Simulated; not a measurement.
# KSn: a trial structure relaxed

Aim: relax KSn from this start, FeO type (R-3m, No. 166), and see where it ends.

Computed with an electronic-structure code (DFT PBE, scalar-relativistic, plane waves, PAW, unless a step's input says otherwise).

## Step 1: Starting point

It takes space group R-3m (No. 166, trigonal). The conventional cell has a = 4.532 Å, b = 4.532 Å, c = 11.269 Å, α = 90.00°, β = 90.00°, γ = 120.00°. K (site symmetry -3m) has 6 Sn at 3.22 Å as nearest neighbours. Sn (site symmetry -3m) has 6 K at 3.22 Å as nearest neighbours.

As a file:

```
CELL_PARAMETERS angstrom
2.26598 1.30826 3.75621
-2.26598 1.30826 3.75621
0.00000 -2.61653 3.75621
ATOMIC_POSITIONS crystal
K 0.00000 0.00000 0.00000
Sn 0.50000 0.50000 0.50000
```

This is candidate A: FeO type (R-3m, No. 166).

## Step 2: A first look at the start (candidate A)

input.yaml

```yaml
crystal:
  lattice:
    - [2.26597876, 1.3082634471, 3.7562128671]
    - [-2.26597876, 1.3082634471, 3.7562128671]
    - [0.0, -2.6165268942, 3.7562128671]
  atoms:
    - { symbol: K, position: [0.0, 0.0, 0.0] }
    - { symbol: Sn, position: [0.5, 0.5, 0.5] }
basis:
  ecutwfc: 420
kpoints:
  mp_grid: { grid: [6, 6, 6] }
hamiltonian:
  xc: pbe
scf:
  occupations: { method: gaussian, width: 0.1 }
  lower_state_search: "off"
output:
  forces: true
  stress: true
  eigenvalues: true
```

Command:

```
$ dft run input.yaml --threads 1 --pin off --max-ram 2560MiB --backend cpu --events-out ev --progress --plain --runs-dir out
```

The program printed (excerpt; [...] marks lines left out):

```text
Warning: RAYON_NUM_THREADS=1 ignored (pool sized by the plan → 1); use --threads N
[...]
Pseudopotentials: kind: paw
Pseudopotential: K, paw, valence charge 9, recommended cutoff 420 eV (normal), K.paw
Pseudopotential: Sn, paw, valence charge 14, recommended cutoff 420 eV (normal), Sn.paw
Functional definition: PBE
[...]
Crystal: 2 atoms, lattice volume = 66.812 Å³
Basis set: ecut = 420 eV, 1303 PW (Γ), exchange–correlation on 64×64×64 points (8 copies of the dense FFT grid, shifted against one another)
Bands: 16, of which v1, the nominal top of the filled ones, is band 12 counted from 1 (11 counted from 0)
Symmetry: 12 space group operations
Space group: R-3m (ITA 166), of the structure as read, at distance tolerance 4.1e-5 Å
[...]
SCF converged after 6 iterations
Free energy (F): -7560.678023 eV
[...]
E sigma→0 (E₀):  -7560.668592 eV
Entropy (-TS):   -0.018862 eV (-9.431 meV/atom)
Fermi energy:    6.456252 eV
[...]
--- Forces (eV/Å), atoms counted from 1 ---
  atom   1  K     -0.00000000     0.00000000     0.00000000
  atom   2  Sn    -0.00000000     0.00000000     0.00000000
[...]
--- Stress (GPa, compression-positive) ---
        6.275433      -0.000000       0.000000
       -0.000000       6.275433      -0.000000
        0.000000      -0.000000       6.914440
  P = ⅓ Tr σ = 6.4884 GPa (64.884 kbar)
--- Band table (eV; the first three rows and the last of 32) ---
  k-point 0: bands = ["-23.8312", "-15.0910", "-15.0910", "-15.0676", "-15.0676", "-15.0649", "-7.3848", "-7.3768", "-7.3768", "-1.3042", "8.4039", "8.4946", "8.4946", "10.6368", "10.7859", "10.7859"]
[...]
```

It took 1.8 s on 1 thread of Intel Xeon Platinum 8488C (Sapphire Rapids), shared host; peak memory 0.37 GiB.

The probe gives pressure 6.5 GPa, largest force 0.00 eV/Å, gap on this mesh none (metal). With stress or forces this large, a rough relaxation on a coarse mesh goes ahead of the careful one.

[end of part 1 of 3]
